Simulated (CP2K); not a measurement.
# UHF-D4/MIDI (ngrids 4) run of C2H4ClSi (SMILES C=C[SiH]Cl)

What is the energy difference between two shapes of C2H4ClSi at UHF-D4/MIDI (ngrids 4)? 

The calculation is run with CP2K 2026.2.

## (1) The structure to begin with

The species is C2H4ClSi (8 atoms), meant as a doublet with charge 0. SMILES: `C=C[SiH]Cl`. The shape is that of a PBE0-D4/def2-TZVP optimisation.

Bond lengths: C1–C2 1.335 Å, C2–Si3 1.841 Å, Si3–Cl4 2.059 Å, C1–H5 1.087 Å, C1–H6 1.086 Å, C2–H7 1.088 Å, Si3–H8 1.489 Å. Angles: C1–C2–Si3 122.0°, C2–Si3–Cl4 111.3°, C1–C2–H7 119.1°, Si3–C2–H7 118.7°, C2–C1–H5 121.9°, C2–C1–H6 122.0°, C2–Si3–H8 111.0°, Cl4–Si3–H8 109.0°, H5–C1–H6 116.1°.

## (2) Energy and forces at UHF-D4/MIDI (ngrids 4)

The input, run.inp:

```
&GLOBAL
  PROJECT run
  RUN_TYPE ENERGY_FORCE
  PRINT_LEVEL MEDIUM
&END GLOBAL

&FORCE_EVAL
  METHOD QUICKSTEP
  &DFT
    BASIS_SET_FILE_NAME ./midi.basis
    POTENTIAL_FILE_NAME POTENTIAL
    CHARGE 0
    MULTIPLICITY 2
    UNRESTRICTED_KOHN_SHAM T
    ! Quickstep
    &QS
      METHOD GAPW
      EPS_DEFAULT 1.0E-10
    &END QS
    &MGRID
      CUTOFF 320
      REL_CUTOFF 40
      NGRIDS 4
    &END MGRID
    &POISSON
      PERIODIC NONE
      POISSON_SOLVER WAVELET
    &END POISSON
    ! self-consistent field
    &SCF
      SCF_GUESS ATOMIC
      EPS_SCF 1.0E-06
      MAX_SCF 60
      ADDED_MOS 3
      &DIAGONALIZATION
        ALGORITHM STANDARD
      &END DIAGONALIZATION
      &MIXING
        METHOD DIRECT_P_MIXING
        ALPHA 0.4
      &END MIXING
    &END SCF
    &XC
      &XC_FUNCTIONAL NONE
      &END XC_FUNCTIONAL
      &HF
        FRACTION 1
        &SCREENING
          EPS_SCHWARZ 1.0E-09
          SCREEN_ON_INITIAL_P F
        &END SCREENING
        &INTERACTION_POTENTIAL
          POTENTIAL_TYPE COULOMB
        &END INTERACTION_POTENTIAL
        &MEMORY
          MAX_MEMORY 1050
        &END MEMORY
      &END HF
      &VDW_POTENTIAL
        POTENTIAL_TYPE PAIR_POTENTIAL
        &PAIR_POTENTIAL
          TYPE DFTD4
          REFERENCE_FUNCTIONAL HF
        &END PAIR_POTENTIAL
      &END VDW_POTENTIAL
    &END XC
    &PRINT
      &MOMENTS
        PERIODIC F
        REFERENCE COM
        MAX_MOMENT 1
      &END MOMENTS
      &MO ON
        ENERGIES T
        OCCUPATION_NUMBERS T
        NDIGITS 6
        &EACH
          QS_SCF 0
        &END EACH
        ADD_LAST NUMERIC
      &END MO
      &HIRSHFELD OFF
      &END HIRSHFELD
    &END PRINT
  &END DFT
  &SUBSYS
    ! vacuum box
    &CELL
      ABC [angstrom] 11.3 11.3 11.3
      PERIODIC NONE
    &END CELL
    &COORD
      C      0.647000     1.027000    -0.659700
      C      0.628500    -0.066700     0.105400
      Si    -0.903600    -0.642600     0.947100
      Cl    -1.031600    -2.697900     0.941300
      H     -0.256900     1.588200    -0.880600
      H      1.563900     1.404900    -1.102500
      H      1.561300    -0.591000     0.301600
      H     -2.116300    -0.079100     0.291500
    &END COORD
    &TOPOLOGY
      &CENTER_COORDINATES
      &END CENTER_COORDINATES
    &END TOPOLOGY
    &KIND C
      BASIS_SET MIDI
      POTENTIAL ALL
    &END KIND
    &KIND Si
      BASIS_SET MIDI
      POTENTIAL ALL
    &END KIND
    &KIND Cl
      BASIS_SET MIDI
      POTENTIAL ALL
    &END KIND
    &KIND H
      BASIS_SET MIDI
      POTENTIAL ALL
    &END KIND
  &END SUBSYS
  &PRINT
    &FORCES ON
    &END FORCES
  &END PRINT
&END FORCE_EVAL
```

Run with:

```console
$ OMP_NUM_THREADS=1 cp2k.psmp -i run.inp -o run.out
```

Log (excerpt; [...] marks lines left out):

```text
CP2K| version string:                                       CP2K version 2026.2
[...]
 GLOBAL| Method name                                                        CP2K
[...]
 GLOBAL| Run type                                                   ENERGY_FORCE
[...]
 DFT| Spin unrestricted (spin-polarized) Kohn-Sham calculation               UKS
 DFT| Multiplicity                                                             2
[...]
 DFT| Charge                                                                   0
[...]
 QS| Method:                                                                GAPW
[...]
 QS| Density cutoff [a.u.]:                                                160.0
[...]
 QS| Relative density cutoff [a.u.]:                                        20.0
[...]
                             - Atoms:                                          8
[...]
                             - Spherical basis functions:                     52
[...]
 Number of electrons:                                                         24
[...]
     1 P_Mix/Diag. 0.40E+00    2.5     0.20636214      -823.3068773188 -8.23E+02
[...]
    25 DIIS/Diag.  0.41E-06    0.9     0.00000054      -822.2921034249 -7.50E-12
  *** SCF run converged in    25 steps ***
[...]
  Overlap energy of the core charge distribution:               0.00000741906265
  Self energy of the core charge distribution:               -388.37022271501684
  Core Hamiltonian energy:                                   -436.06446510172083
  Hartree energy:                                             111.82394112813942
  Exchange-correlation energy:                                  0.00000000000000
  Hartree-Fock Exchange energy:                               -59.49439542202820
  Dispersion energy:                                           -0.02418794742656
[...]
  Ideal and single determinant S**2 :                    0.750000       0.906156
[...]
                     Mulliken Population Analysis
 #  Atom  Element  Kind  Atomic population (alpha,beta) Net charge  Spin moment
       1     C        1         3.486399     2.778070    -0.264470     0.708329
       2     C        1         3.005523     3.643248    -0.648772    -0.637725
       3     Si       2         7.216112     6.252874     0.531014     0.963239
       4     Cl       3         8.672887     8.643194    -0.316081     0.029692
       5     H        4         0.370829     0.428004     0.201167    -0.057175
       6     H        4         0.369362     0.423759     0.206879    -0.054396
       7     H        4         0.398468     0.353606     0.247926     0.044862
       8     H        4         0.480418     0.477245     0.042337     0.003174
 # Total charge and spin       24.000000    23.000000    -0.000000     1.000000
[...]
  Dipole moment [Debye]
    X=  0.1056719E+01 Y=  0.2924293E+01 Z= -0.7576215E+00  Total=      3.2003335
 ENERGY| Total FORCE_EVAL ( QS ) energy [hartree]           -822.292103424878633
 FORCES| Atomic forces [hartree/bohr]
 FORCES|   Atom     x               y               z               |f|
 FORCES|      1  5.11497787E-04  1.10624054E-02 -7.12125656E-03   1.31662728E-02
 FORCES|      2  2.37531767E-02  2.01894707E-03 -5.41148056E-03   2.44453200E-02
 FORCES|      3 -4.34118039E-03  4.72146997E-02  9.69474433E-03   4.83948529E-02
 FORCES|      4 -4.68899324E-03 -6.19667133E-02  2.46368045E-03   6.21926839E-02
 FORCES|      5  5.44669192E-03 -2.91383410E-03  1.64397816E-03   6.39214723E-03
 FORCES|      6 -5.75690492E-03 -2.62943325E-03  2.58136497E-03   6.83515315E-03
 FORCES|      7 -7.37914968E-03  2.42932242E-03 -4.73236076E-04   7.78314910E-03
 FORCES|      8 -7.54314544E-03  4.77514998E-03 -3.40143295E-03   9.55357768E-03
 FORCES| Sum     1.99271486E-06 -9.45600032E-06 -2.36382325E-05
 FORCES| Total atomic force                                       2.55372843E-05
[...]
```

Run time: 28 s. Hardware: 1 thread of Arm Neoverse V2, shared host; peak memory 0.79 GiB.

## (3) The distorted shape

The input, gas.inp:

```
&global
    project gas
    run_type ENERGY_FORCE
    print_level MEDIUM
&end global

&force_eval
    method QUICKSTEP
    &dft
        basis_set_file_name ./midi.basis
        potential_file_name POTENTIAL
        charge 0
        multiplicity 2
        uks T
        &qs
            method GAPW
            eps_default 1.0E-10
        &end qs
        &mgrid
            cutoff 320
            rel_cutoff 40
            ngrids 4
        &end mgrid
        &poisson
            periodic NONE
            poisson_solver WAVELET
        &end poisson
        &scf
            scf_guess ATOMIC
            eps_scf 1.0E-06
            max_scf 60
            added_mos 3
            &diagonalization
                algorithm STANDARD
            &end diagonalization
            &mixing
                method DIRECT_P_MIXING
                alpha 0.4
            &end mixing
        &end scf
        &xc
            &xc_functional NONE
            &end xc_functional
            &hf
                fraction 1
                &screening
                    eps_schwarz 1.0E-09
                    screen_on_initial_p F
                &end screening
                &interaction_potential
                    potential_type COULOMB
                &end interaction_potential
                &memory
                    max_memory 1050
                &end memory
            &end hf
            &vdw_potential
                potential_type PAIR_POTENTIAL
                &pair_potential
                    type DFTD4
                    reference_functional HF
                &end pair_potential
            &end vdw_potential
        &end xc
        &print
            &moments
                periodic F
                reference COM
                max_moment 1
            &end moments
            &mo ON
                energies T
                occupation_numbers T
                ndigits 6
                &each
                    qs_scf 0
                &end each
                add_last NUMERIC
            &end mo
            &hirshfeld OFF
            &end hirshfeld
        &end print
    &end dft
    &subsys
        &cell
            abc [angstrom] 11.3 11.3 11.3
            periodic NONE
        &end cell
        &coord
            C      0.573974     1.044411    -0.688016
            C      0.690739    -0.018457     0.111008
            Si    -0.904130    -0.713314     0.865445
            Cl    -0.895258    -2.686268     0.944244
            H     -0.118395     1.605750    -0.951807
            H      1.645971     1.400679    -1.117162
            H      1.637744    -0.631612     0.389059
            H     -2.191472    -0.180767     0.221722
        &end coord
        &topology
            &center_coordinates
            &end center_coordinates
        &end topology
        &kind C
            basis_set MIDI
            potential ALL
        &end kind
        &kind Si
            basis_set MIDI
            potential ALL
        &end kind
        &kind Cl
            basis_set MIDI
            potential ALL
        &end kind
        &kind H
            basis_set MIDI
            potential ALL
        &end kind
    &end subsys
    &print
        &forces ON
        &end forces
    &end print
&end force_eval
```

Run with:

```console
$ OMP_NUM_THREADS=1 cp2k.psmp -i gas.inp -o gas.out
```

Log (excerpt; [...] marks lines left out):

```text
CP2K| version string:                                       CP2K version 2026.2
[...]
 GLOBAL| Method name                                                        CP2K
[...]
 GLOBAL| Run type                                                   ENERGY_FORCE
[...]
 DFT| Spin unrestricted (spin-polarized) Kohn-Sham calculation               UKS
 DFT| Multiplicity                                                             2
[...]
 DFT| Charge                                                                   0
[...]
 QS| Method:                                                                GAPW
[...]
 QS| Density cutoff [a.u.]:                                                160.0
[...]
 QS| Relative density cutoff [a.u.]:                                        20.0
[...]
                             - Atoms:                                          8
[...]
                             - Spherical basis functions:                     52
[...]
 Number of electrons:                                                         24
[...]
     1 P_Mix/Diag. 0.40E+00    2.5     0.22470205      -823.2950508326 -8.23E+02
[...]
    25 DIIS/Diag.  0.29E-06    0.9     0.00000049      -822.2362683336 -5.57E-12
  *** SCF run converged in    25 steps ***
[...]
  Overlap energy of the core charge distribution:               0.00004745109834
  Self energy of the core charge distribution:               -388.37022271501684
  Core Hamiltonian energy:                                   -436.07852855958083
  Hartree energy:                                             111.88950023891600
  Exchange-correlation energy:                                  0.00000000000000
  Hartree-Fock Exchange energy:                               -59.47603711834644
  Dispersion energy:                                           -0.02403809851058
[...]
  Ideal and single determinant S**2 :                    0.750000       0.911290
[...]
  Dipole moment [Debye]
    X=  0.8059773E+00 Y=  0.2430342E+01 Z= -0.8994717E+00  Total=      2.7138918
 ENERGY| Total FORCE_EVAL ( QS ) energy [hartree]           -822.236268333625276
[...]
```

Run time: 28 s. Hardware: 1 thread of Arm Neoverse V2, shared host; peak memory 0.79 GiB.

## (4) What came out

At UHF-D4/MIDI (ngrids 4):

| quantity | value |
| --- | --- |
| first shape: total energy | -822.29210 Eh |
| first shape: dipole moment | 3.20 D |
| first shape: HOMO energy (highest over α and β) | -9.02 eV |
| first shape: LUMO energy (lowest over α and β) | 0.64 eV |
| first shape: dispersion energy | -63.51 kJ/mol |
| first shape: ⟨S²⟩ | 0.906 |
| first shape: largest force on an atom | 3.198 eV/Å |
| distorted shape: total energy | -822.23627 Eh |
| distorted shape: dipole moment | 2.71 D |
| distorted shape: HOMO energy (highest over α and β) | -8.59 eV |
| distorted shape: LUMO energy (lowest over α and β) | 1.02 eV |
| distorted shape: dispersion energy | -63.11 kJ/mol |
| distorted shape: ⟨S²⟩ | 0.911 |
| distorted shape: largest force on an atom | 12.888 eV/Å |
| energy change with the atoms displaced | 1.519 eV |

In words: With the atoms displaced the energy rises by 1.52 eV (147 kJ/mol). The first shape isn't relaxed at this level, so the change isn't measured from a minimum. The largest force (first shape) is 3.20 eV/Å: the shape isn't a stationary point for this species at this level. ⟨S²⟩ (first shape) is 0.91 where a pure doublet has 0.75: the reference is spin-contaminated. ⟨S²⟩ (distorted shape) is 0.91 where a pure doublet has 0.75: the reference is spin-contaminated.
